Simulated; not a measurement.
# SnGe3Te4: from a guess to a relaxed structure, part 2 of 3

Aim: relax a trial structure of SnGe3Te4 and see where it ends.

DFT PBE, scalar-relativistic, plane waves, PAW. The steps go on from the part before.

### Step 3. Relaxation on the finer mesh

Input file input.yaml:

```yaml
crystal:
  lattice:
    - [6.07492524, 0.0, 0.0]
    - [0.0, 6.07492524, 0.0]
    - [0.0, 0.0, 6.07492524]
  atoms:
    - { symbol: Sn, position: [0.5, 0.5, 0.5] }
    - { symbol: Ge, position: [0.0, 0.0, 0.5] }
    - { symbol: Ge, position: [0.5, 0.0, 0.0] }
    - { symbol: Ge, position: [0.0, 0.5, 0.0] }
    - { symbol: Te, position: [0.5, 0.5, 0.0] }
    - { symbol: Te, position: [0.0, 0.5, 0.5] }
    - { symbol: Te, position: [0.5, 0.0, 0.5] }
    - { symbol: Te, position: [0.0, 0.0, 0.0] }
basis:
  ecutwfc: 420
kpoints:
  mp_grid: { grid: [6, 6, 6] }
hamiltonian:
  xc: pbe
scf:
  occupations: { method: gaussian, width: 0.1 }
output:
  forces: true
  stress: true
  eigenvalues: true
  write_density: true
  write_potential: true
  elf: true
  volumetric_format: npy
relax:
  adjacent_minimum: "off"
  f_tol: 0.01
  max_steps: 80
  cell: { stress_tol: 0.05 }
```

Command:

```console
$ dft run input.yaml --threads 1 --pin off --max-ram 2560MiB --backend cpu --events-out ev --progress --plain --runs-dir out
```

The program printed:

```text
Warning: RAYON_NUM_THREADS=1 ignored (pool sized by the plan → 1); use --threads N
Engine: dft, x86_64-unknown-linux-gnu
Pseudopotentials: kind: paw
Pseudopotential: Sn, paw, valence charge 14, recommended cutoff 420 eV (normal), Sn.paw
Pseudopotential: Ge, paw, valence charge 14, recommended cutoff 420 eV (normal), Ge.paw
Pseudopotential: Te, paw, valence charge 16, recommended cutoff 420 eV (normal), Te.paw
Functional definition: PBE
  parameter kappa = 0.804
  parameter beta = 0.06672455060314922
  exchange = pbe_x(kappa = kappa, mu = beta*pi^2/3)
  correlation = pbe_c(beta = beta)
Crystal: 8 atoms, lattice volume = 224.193 Å³
Basis set: ecut = 420 eV, 4385 PW (Γ), exchange–correlation on 90×90×90 points (8 copies of the dense FFT grid, shifted against one another)
Bands: 72, of which v1, the nominal top of the filled ones, is band 60 counted from 1 (59 counted from 0)
Symmetry: 48 space group operations
Space group: Pm-3m (ITA 221), of the structure as read, at distance tolerance 6.1e-5 Å
k-points: 20 of 216
Non-local potential: Sn, projectors of the file, l = 0: 2, l = 1: 2, l = 2: 2, l = 3: 2
Non-local potential: Ge, projectors of the file, l = 0: 2, l = 1: 2, l = 2: 3, l = 3: 1
Non-local potential: Te, projectors of the file, l = 0: 2, l = 1: 2, l = 2: 2, l = 3: 2
PAW form: soft (Blöchl's): semilocal exchange-correlation on the pseudo side does not see the compensation charge
PAW one-centre angular grid: Sn, 590 points (default); XC on 64 Gauss nodes
PAW one-centre angular grid: Ge, 590 points (default); XC on 64 Gauss nodes
PAW one-centre angular grid: Te, 590 points (default); XC on 64 Gauss nodes
Initial density: superposition of atomic densities (neutral atoms: chi_scale 0, normalization atom), corrected by the library's trained network
Initial wavefunctions: pseudopotential atomic-orbital guess
Functional: x = pbe(κ = 0.804, μ = 0.2195149727645171), c = pbe(β = 0.06672455060314922)
SCF iter   1: F=—  HF=-46829.786486 eV  |F-HF|=—  |Δ(HF+E_count)|=         —  Δρ=1.59e-3  dr2=1.96e-2  ethr=1.77e-3  ⟨swp⟩=7.5  Hψ=5574  notcnv=0  defer=2
preconditioner: auto → Resta (q_TF=auto, 2.458 Å⁻¹)  ε∞=4.6  [insulator: Δε(μ)=0.344 eV  Ē_g=8.237 eV  σ=0.100 eV  W_gap=0.74  n_scr=56 (ndim 8)  ℏωp=15.7 eV  f_vac=0.007  D(μ)=0.20/eV (n_scr^D=0)  ε∞_Penn≈4.6]
SCF iter   2: F=—  HF=-46829.779052 eV  |F-HF|=—  |Δ(HF+E_count)|=   7.43e-3  Δρ=7.68e-4  dr2=3.04e-3  ethr=1.64e-5  ⟨swp⟩=2.0  Hψ=2202  notcnv=0  defer=2
SCF iter   3: F=—  HF=-46829.778615 eV  |F-HF|=—  |Δ(HF+E_count)|=   4.37e-4  Δρ=2.24e-4  dr2=1.83e-4  ethr=2.54e-6  ⟨swp⟩=2.0  Hψ=1831  notcnv=0  defer=2
SCF iter   4: F=—  HF=-46829.778612 eV  |F-HF|=—  |Δ(HF+E_count)|=   2.32e-6  Δρ=9.01e-5  dr2=1.63e-5  ethr=1.53e-7  ⟨swp⟩=2.0  Hψ=2116  notcnv=0  defer=2
SCF iter   5: F=—  HF=-46829.778593 eV  |F-HF|=—  |Δ(HF+E_count)|=   1.95e-5  Δρ=2.88e-5  dr2=1.50e-6  ethr=1.36e-8  ⟨swp⟩=2.0  Hψ=2134  notcnv=0  defer=2
SCF iter   6: F=—  HF=-46829.778592 eV  |F-HF|=—  |Δ(HF+E_count)|=   1.03e-6  Δρ=1.02e-5  dr2=2.42e-7  ethr=1.25e-9  ⟨swp⟩=2.0  Hψ=2138  notcnv=0  defer=2
SCF iter   7: F=-46829.778592 eV  HF=-46829.778592 eV  |F-HF|=9.74e-9  |Δ(HF+E_count)|=   5.32e-9  Δρ=3.29e-6  dr2=2.49e-8  ethr=8.33e-11  ⟨swp⟩=14.2  Hψ=10541  notcnv=0
SCF 1 converged in 7 iterations: F = -46829.778592 eV  dr2 = 2.49e-8
relax step   1: F+E_penalty+E_count = -46829.77859193 eV  Δ(F+E_penalty+E_count) = +0.000e0 eV  max|allowed force component| = 1.436e-28 eV/Å  Δτ_max = 0.0000 Å  P = +1.233 GPa  Ω = 224.193 Å³  (7 SCF iters, dr2 threshold 1.00e-7 eV, accepted)
Crystal: 8 atoms, lattice volume = 233.406 Å³
Basis set: ecut = 420 eV, 4553 PW (Γ), exchange–correlation on 90×90×90 points (8 copies of the dense FFT grid, shifted against one another)
Initial density: handed on by an earlier stage of this run
Initial wavefunctions: those handed on with the density
iter 1 solved again at ethr=7.84e-6 eV; its pass at ethr=3.10e-3 eV (dr2=9.41e-3 eV) is discarded
SCF iter   1: F=—  HF=-46829.792808 eV  |F-HF|=—  |Δ(HF+E_count)|=         —  Δρ=1.32e-3  dr2=9.47e-3  ethr=7.84e-6  ⟨swp⟩=2.0  Hψ=7170  notcnv=0
preconditioner: auto → Resta (q_TF=auto, 2.442 Å⁻¹)  ε∞=4.6  [insulator: Δε(μ)=0.371 eV  Ē_g=8.046 eV  σ=0.100 eV  W_gap=0.81  n_scr=56 (ndim 8)  ℏωp=15.4 eV  f_vac=0.013  D(μ)=0.22/eV (n_scr^D=0)  ε∞_Penn≈4.6]
SCF iter   2: F=—  HF=-46829.790878 eV  |F-HF|=—  |Δ(HF+E_count)|=   1.93e-3  Δρ=6.22e-4  dr2=1.83e-3  ethr=7.84e-6  ⟨swp⟩=2.0  Hψ=1553  notcnv=0
SCF iter   3: F=—  HF=-46829.790658 eV  |F-HF|=—  |Δ(HF+E_count)|=   2.20e-4  Δρ=2.07e-4  dr2=1.62e-4  ethr=1.52e-6  ⟨swp⟩=2.0  Hψ=1767  notcnv=0
SCF iter   4: F=—  HF=-46829.790688 eV  |F-HF|=—  |Δ(HF+E_count)|=   2.98e-5  Δρ=8.40e-5  dr2=2.29e-5  ethr=1.35e-7  ⟨swp⟩=2.2  Hψ=2216  notcnv=0
SCF iter   5: F=—  HF=-46829.790696 eV  |F-HF|=—  |Δ(HF+E_count)|=   8.13e-6  Δρ=2.13e-5  dr2=1.25e-6  ethr=1.91e-8  ⟨swp⟩=2.0  Hψ=2233  notcnv=0
SCF iter   6: F=-46829.790698 eV  HF=-46829.790698 eV  |F-HF|=2.98e-7  |Δ(HF+E_count)|=   1.53e-6  Δρ=8.30e-6  dr2=1.16e-7  ethr=6.67e-10  ⟨swp⟩=12.2  Hψ=11720  notcnv=0
SCF 2 converged in 6 iterations: F = -46829.790698 eV  dr2 = 1.16e-7
  Residual-converged pass: ⟨swp⟩=1.0  Hψ=1520  notcnv=0  max |occ|·‖R‖ = 7.0e-9 eV (tolerance 1.0e-8 eV)  dr2=1.16e-7  dr2_onsite=1.81e-8  max |Δocc| = 5.9e-13
relax step   2: F+E_penalty+E_count = -46829.79069788 eV  Δ(F+E_penalty+E_count) = -1.211e-2 eV  max|allowed force component| = 1.615e-28 eV/Å  Δτ_max = 0.0000 Å  P = -0.688 GPa  Ω = 233.406 Å³  energy of the carried Pulay correction = -1.569e-3 eV  (6 SCF iters, dr2 threshold 8.00e-7 eV, accepted)
Crystal: 8 atoms, lattice volume = 230.022 Å³
Basis set: ecut = 420 eV, 4457 PW (Γ), exchange–correlation on 90×90×90 points (8 copies of the dense FFT grid, shifted against one another)
iter 1 solved again at ethr=1.04e-6 eV; its pass at ethr=3.10e-3 eV (dr2=1.25e-3 eV) is discarded
SCF iter   1: F=—  HF=-46829.799229 eV  |F-HF|=—  |Δ(HF+E_count)|=         —  Δρ=4.69e-4  dr2=1.16e-3  ethr=1.04e-6  ⟨swp⟩=2.6  Hψ=6723  notcnv=0
preconditioner: auto → Resta (q_TF=auto, 2.448 Å⁻¹)  ε∞=4.7  [insulator: Δε(μ)=0.336 eV  Ē_g=8.103 eV  σ=0.100 eV  W_gap=0.79  n_scr=56 (ndim 8)  ℏωp=15.5 eV  f_vac=0.007  D(μ)=0.21/eV (n_scr^D=0)  ε∞_Penn≈4.7]
SCF iter   2: F=—  HF=-46829.798983 eV  |F-HF|=—  |Δ(HF+E_count)|=   2.46e-4  Δρ=2.21e-4  dr2=2.24e-4  ethr=9.70e-7  ⟨swp⟩=2.0  Hψ=1561  notcnv=0
SCF iter   3: F=—  HF=-46829.798938 eV  |F-HF|=—  |Δ(HF+E_count)|=   4.51e-5  Δρ=7.31e-5  dr2=1.94e-5  ethr=1.86e-7  ⟨swp⟩=2.1  Hψ=1798  notcnv=0
SCF iter   4: F=—  HF=-46829.798941 eV  |F-HF|=—  |Δ(HF+E_count)|=   3.13e-6  Δρ=2.97e-5  dr2=2.95e-6  ethr=1.62e-8  ⟨swp⟩=2.1  Hψ=2212  notcnv=0
SCF iter   5: F=-46829.798942 eV  HF=-46829.798942 eV  |F-HF|=1.05e-7  |Δ(HF+E_count)|=   8.86e-7  Δρ=7.51e-6  dr2=1.56e-7  ethr=6.67e-10  ⟨swp⟩=12.1  Hψ=12141  notcnv=0
SCF 3 converged in 5 iterations: F = -46829.798942 eV  dr2 = 1.56e-7
relax step   3: F+E_penalty+E_count = -46829.79894240 eV  Δ(F+E_penalty+E_count) = -8.245e-3 eV  max|allowed force component| = 1.315e-29 eV/Å  Δτ_max = 0.0000 Å  P = -0.030 GPa  Ω = 230.022 Å³  energy of the carried Pulay correction = -9.999e-4 eV  (5 SCF iters, dr2 threshold 8.00e-7 eV, accepted)
Initial wavefunctions: pseudopotential atomic-orbital guess (no wavefunctions were taken with the density)
iter 1 solved again at ethr=1.31e-7 eV; its pass at ethr=3.10e-3 eV (dr2=1.57e-4 eV) is discarded
SCF iter   1: F=—  HF=-46829.790387 eV  |F-HF|=—  |Δ(HF+E_count)|=         —  Δρ=5.04e-4  dr2=1.45e-5  ethr=1.31e-7  ⟨swp⟩=3.6  Hψ=9046  notcnv=0
preconditioner: auto → Resta (q_TF=auto, 2.448 Å⁻¹)  ε∞=4.6  [insulator: Δε(μ)=0.340 eV  Ē_g=8.107 eV  σ=0.100 eV  W_gap=0.79  n_scr=56 (ndim 8)  ℏωp=15.5 eV  f_vac=0.007  D(μ)=0.21/eV (n_scr^D=0)  ε∞_Penn≈4.6]
SCF iter   2: F=—  HF=-46829.797577 eV  |F-HF|=—  |Δ(HF+E_count)|=   7.19e-3  Δρ=2.54e-4  dr2=3.20e-6  ethr=1.21e-8  ⟨swp⟩=2.0  Hψ=1844  notcnv=0
SCF iter   3: F=—  HF=-46829.799948 eV  |F-HF|=—  |Δ(HF+E_count)|=   2.37e-3  Δρ=1.73e-5  dr2=3.19e-8  ethr=2.67e-9  ⟨swp⟩=2.0  Hψ=1828  notcnv=0
SCF iter   4: F=—  HF=-46829.799959 eV  |F-HF|=—  |Δ(HF+E_count)|=   1.06e-5  Δρ=1.54e-6  dr2=1.37e-9  ethr=2.66e-11  ⟨swp⟩=2.5  Hψ=2437  notcnv=0
SCF iter   5: F=—  HF=-46829.799959 eV  |F-HF|=—  |Δ(HF+E_count)|=   6.73e-8  Δρ=2.69e-7  dr2=2.71e-10  ethr=1.00e-12  ⟨swp⟩=8.9  Hψ=7809  notcnv=0
SCF iter   6: F=-46829.799959 eV  HF=-46829.799959 eV  |F-HF|=2.91e-11  |Δ(HF+E_count)|=  1.09e-10  Δρ=8.80e-8  dr2=3.25e-11  ethr=1.00e-12  ⟨swp⟩=6.2  Hψ=6260  notcnv=0
SCF 4 converged in 6 iterations: F = -46829.799959 eV  dr2 = 3.25e-11
relax step   4: F+E_penalty+E_count = -46829.79995873 eV  Δ(F+E_penalty+E_count) = -1.016e-3 eV  max|allowed force component| = 1.187e-29 eV/Å  Δτ_max = 0.0000 Å  P = -0.031 GPa  Ω = 230.022 Å³  stress off target by 3.14e-2 GPa  SCF on the basis re-selected at this cell (its energy is not comparable with the rows above)  (6 SCF iters)
basis re-selected at this cell: Δ(F+E_penalty+E_count) = -1.016e-3 eV, ΔP = -0.001 GPa vs the last step (what re-selecting the basis moved, of the pressure what is left beyond the Pulay correction that the steps carried, after the strain that the cell walked since its last selection, with what the two solves' SCF thresholds leave and, on support functions, any second-order correction that the steps lacked; it is no measure of the basis error at this ecutwfc). This SCF's stress stands 3.14e-2 GPa from its target on what of the cell is left free (relax.cell.stress_tol is 5.00e-2 GPa) and its largest allowed force component is 1.19e-29 eV/Å (relax.f_tol is 1.00e-2 eV/Å): within both
SCF converged after 6 iterations
Free energy (F): -46829.799959 eV
Harris-Foulkes:  -46829.799959 eV  (|F-HF|=2.91e-11)
Internal energy: -46829.798890 eV  (E = F + TS)
E sigma→0 (E₀):  -46829.799424 eV
Entropy (-TS):   -0.001069 eV (-0.134 meV/atom)
Fermi energy:    9.204499 eV
--- Per-component energies (eV) ---
  E_band       = -1570.303702
  E_kinetic    = 1231.984790
  E_local      = -12837.202980  (includes V_loc(G=0)·N_el)
  E_nonlocal   = -33.850388
  E_hartree    = 6775.564012
  E_xc         = -1104.637168
  E_vxc        = -702.997086  (∫ρ·V_xc dr)
  E_paw        = -28826.268496  (= ΣΔE_a)
  E_vpaw       = -2779.366152  (= ΣTr[D̂ρ^β])
  E_aug_tail   = -0.000217  (compensation charges beyond the density's cutoff)
  E_ewald      = -12035.388443
  E_smearing   = -0.001069  (= −TS)
  E_closure    = 0.000000  (closes the sum)
  Σ components = -46829.799959   (vs F -46829.799959, Δ=0.00e0)
--- Forces (eV/Å), atoms counted from 1 ---
  atom   1  Sn    -0.00000000     0.00000000    -0.00000000
  atom   2  Ge     0.00000000     0.00000000     0.00000000
  atom   3  Ge     0.00000000    -0.00000000    -0.00000000
  atom   4  Ge    -0.00000000    -0.00000000    -0.00000000
  atom   5  Te     0.00000000     0.00000000    -0.00000000
  atom   6  Te    -0.00000000     0.00000000     0.00000000
  atom   7  Te     0.00000000    -0.00000000     0.00000000
  atom   8  Te     0.00000000    -0.00000000     0.00000000
  max |Σ_I F_I| component: 8.55e-30 eV/Å
--- Stress (GPa, compression-positive) ---
       -0.031353      -0.000000       0.000000
       -0.000000      -0.031353       0.000000
        0.000000       0.000000      -0.031353
  P = ⅓ Tr σ = -0.0314 GPa (-0.314 kbar)
--- Band table (eV; the first three rows and the last of 20) ---
  k-point 0: bands = ["-27.8119", "-27.8108", "-27.8108", "-27.8061", "-27.8061", "-27.8061", "-27.8040", "-27.8040", "-27.8040", "-27.8037", "-27.8037", "-27.8025", "-27.8015", "-27.8015", "-27.8015", "-27.7936", "-27.7936", "-27.7916", "-27.7916", "-27.7916", "-16.0417", "-16.0395", "-16.0395", "-16.0374", "-16.0374", "-16.0364", "-16.0364", "-16.0364", "-16.0362", "-16.0345", "-16.0345", "-16.0345", "-16.0335", "-16.0335", "-16.0335", "-12.5139", "-12.5139", "-12.4898", "-12.4898", "-12.4898", "-3.7671", "-1.9646", "-1.9646", "-1.9115", "1.6995", "1.6995", "2.4418", "3.6009", "3.6009", "3.6009", "4.3187", "5.5371", "5.5371", "5.5371", "5.5586", "5.5586", "5.5586", "7.2788", "7.2788", "7.2788", "11.6351", "11.6351", "11.6351", "12.4035", "12.4035", "12.4035", "13.8761", "13.8761", "13.8761", "14.3371", "14.3371", "14.3371"]
  k-point 1: bands = ["-27.8118", "-27.8108", "-27.8108", "-27.8061", "-27.8060", "-27.8060", "-27.8042", "-27.8042", "-27.8040", "-27.8037", "-27.8036", "-27.8026", "-27.8015", "-27.8014", "-27.8014", "-27.7936", "-27.7936", "-27.7916", "-27.7916", "-27.7916", "-16.0415", "-16.0395", "-16.0393", "-16.0377", "-16.0375", "-16.0364", "-16.0364", "-16.0362", "-16.0362", "-16.0346", "-16.0346", "-16.0346", "-16.0337", "-16.0337", "-16.0335", "-12.5139", "-12.5138", "-12.4899", "-12.4899", "-12.4898", "-3.6795", "-2.1277", "-1.9246", "-1.8915", "1.4645", "1.5919", "2.2138", "3.6936", "3.6936", "3.8173", "4.2427", "5.3510", "5.3510", "5.6358", "5.6358", "6.0633", "6.1395", "7.1176", "7.1176", "7.8533", "11.3019", "11.7342", "12.0315", "12.0315", "12.4694", "12.4694", "12.9011", "13.3214", "13.8120", "13.8120", "13.9048", "14.3190"]
  k-point 2: bands = ["-27.8116", "-27.8109", "-27.8108", "-27.8061", "-27.8056", "-27.8056", "-27.8045", "-27.8045", "-27.8040", "-27.8036", "-27.8035", "-27.8027", "-27.8015", "-27.8014", "-27.8014", "-27.7936", "-27.7936", "-27.7916", "-27.7916", "-27.7916", "-16.0409", "-16.0395", "-16.0388", "-16.0384", "-16.0376", "-16.0368", "-16.0363", "-16.0357", "-16.0357", "-16.0346", "-16.0346", "-16.0346", "-16.0342", "-16.0342", "-16.0335", "-12.5139", "-12.5135", "-12.4901", "-12.4901", "-12.4898", "-3.4238", "-2.5495", "-1.8368", "-1.8197", "1.0640", "1.3522", "2.0773", "3.2024", "3.9630", "3.9630", "4.8955", "4.8955", "5.4649", "5.8882", "5.8882", "6.7274", "6.7274", "7.2696", "7.4533", "8.5747", "10.0087", "11.1038", "11.4650", "12.0295", "12.6770", "12.6770", "13.0825", "13.0825", "13.1694", "13.2300", "13.5101", "13.5101"]
  k-point 19: bands = ["-27.8110", "-27.8110", "-27.8110", "-27.8052", "-27.8052", "-27.8052", "-27.8052", "-27.8052", "-27.8052", "-27.8029", "-27.8029", "-27.8029", "-27.8017", "-27.8013", "-27.8013", "-27.7935", "-27.7935", "-27.7916", "-27.7916", "-27.7916", "-16.0393", "-16.0393", "-16.0393", "-16.0388", "-16.0388", "-16.0388", "-16.0353", "-16.0352", "-16.0352", "-16.0352", "-16.0344", "-16.0344", "-16.0344", "-16.0344", "-16.0344", "-12.5131", "-12.5131", "-12.4905", "-12.4905", "-12.4905", "-2.2405", "-2.2405", "-2.2405", "-2.1245", "0.1313", "0.1313", "0.1313", "0.7352", "7.6052", "7.6052", "7.6782", "7.6782", "7.6782", "7.7078", "7.7078", "7.7078", "8.6968", "8.6968", "8.6968", "9.2609", "9.2609", "9.2609", "9.2977", "9.2977", "9.3276", "9.3276", "9.3276", "9.3859", "9.7574", "9.7574", "9.7574", "9.9430"]
--- Relaxed structure (3 steps of the walk, 3 accepted, 1 SCFs on fresh bases) ---
  F+E_penalty+E_count = -46829.79995873 eV   max|allowed force component| = 1.187e-29 eV/Å   (the final SCF, on the basis selected at the relaxed cell)
  cell:  # Å, volume = 230.0217 Å³
    - [6.127118780611759, 6.9012489673875946e-34, 3.8518598887744713e-34]
    - [1.7654357823549663e-34, 6.127118780611759, 0.0]
    - [6.419766481290787e-34, 0.0, 6.127118780611759]
  atoms:
    - { symbol: Sn, position: [0.5, 0.5, 0.5] }
    - { symbol: Ge, position: [-2.0342720261108616e-34, 7.925735166698174e-35, 0.5] }
    - { symbol: Ge, position: [0.5, 1.5851470333365357e-35, -6.076396961124462e-35] }
    - { symbol: Ge, position: [2.8268455427921677e-34, 0.5, 4.4912499277955844e-35] }
    - { symbol: Te, position: [0.5, 0.5, -1.8493382055641313e-35] }
    - { symbol: Te, position: [-4.359154341678078e-34, 0.5, 0.5] }
    - { symbol: Te, position: [0.5, -5.283823444551624e-36, 0.5] }
    - { symbol: Te, position: [6.2084925472488885e-34, 1.4266323300041554e-34, 2.37772054999812e-35] }
```

It took 4.3 min on 1 thread of Intel Xeon at 2.50GHz (Skylake/Cascade Lake), shared host; peak memory 0.66 GiB.

Step by step:

```csv
step,energy from step 1 (eV/cell),largest force component (eV/Å),pressure (GPa),volume (Å³)
1,0.0000,0.0000,1.23,224.19
2,-0.0121,0.0000,-0.69,233.41
3,-0.0203,0.0000,-0.03,230.02
4,-0.0214,0.0000,-0.03,230.02
```

Step 1 is the start. Step 4 repeats the geometry before it on a plane-wave basis chosen anew for that cell, so its energy need not be comparable with the rows above.

|  | before | after | change |
| --- | --- | --- | --- |
| a (Å) | 6.075 | 6.127 | +0.9 % |
| b (Å) | 6.075 | 6.127 | +0.9 % |
| c (Å) | 6.075 | 6.127 | +0.9 % |
| volume (Å³/atom) | 28.02 | 28.75 | +2.6 % |
| shortest distance (Å) | 3.037 | 3.064 | +0.9 % |
| space group (0.01 Å) | Pm-3m | Pm-3m | same |

The run keeps the 48 symmetry operations of the start, so it could not have lowered the symmetry.

Density in a lattice plane of the grid's cell (edges 6.13 and 6.13 Å, at 0.500 of the third edge), which holds Sn and Ge and Te.

Ten even steps from '0' (0.06 e/Å³) to '9' (50.19 e/Å³):
```
320000000001210000000002
000000000000000000000000
000000000000000000000000
000000000000000000000000
000000000000000000000000
000000000000000000000000
000000000000000000000000
000000000000000000000000
210000000001110000000001
321000000002220000000012
210000000001110000000001
000000000000000000000000
000000000000000000000000
000000000000000000000000
000000000000000000000000
000000000000000000000000
000000000000000000000000
000000000000000000000000
320000000001210000000002
951000000012321000000015
```
Columns run along the first of these edges and rows up along the second, over one cell in 24 and 20 even steps from the bottom left corner. Atoms in the plane (fractional): Sn at (0.50, 0.50), Ge at (0.00, 0.00), Te at (0.50, 1.00), Te at (1.00, 0.50).

ELF in the same plane.

Ten even steps from '0' (0.00) to '9' (0.64):
```
014666798730003789766641
456665699865456899656665
666643369988888996334666
766421136899999863112466
876531113567776531113567
999863213455555431236899
888996434455555443469988
446898644543234544689864
003789755420002455798730
002689755410001455798620
003789755420002455798730
446898644543234544689864
888996434455555443469988
999863213455555431236899
876531113567776531113567
766421136899999863112466
666643369988888996334666
456665699865456899656665
014666798730003789766641
102667898620002689876620
```
Columns run along the first of these edges and rows up along the second, over one cell in 24 and 20 even steps from the bottom left corner. Atoms in the plane (fractional): Sn at (0.50, 0.50), Ge at (0.00, 0.00), Te at (0.50, 1.00), Te at (1.00, 0.50).

Both are smooth fields of the valence electrons: close to the nuclei they are not physical.

Maxima of ELF outside the ion cores: 0.64 on the Te–Ge line, 1.3 Å from Te; 0.63 on the Te–Sn line, 1.3 Å from Te; 0.63 beside Te, off the lines to its neighbours, 1.3 Å from Te.

(Continued in part 3 of 3.)
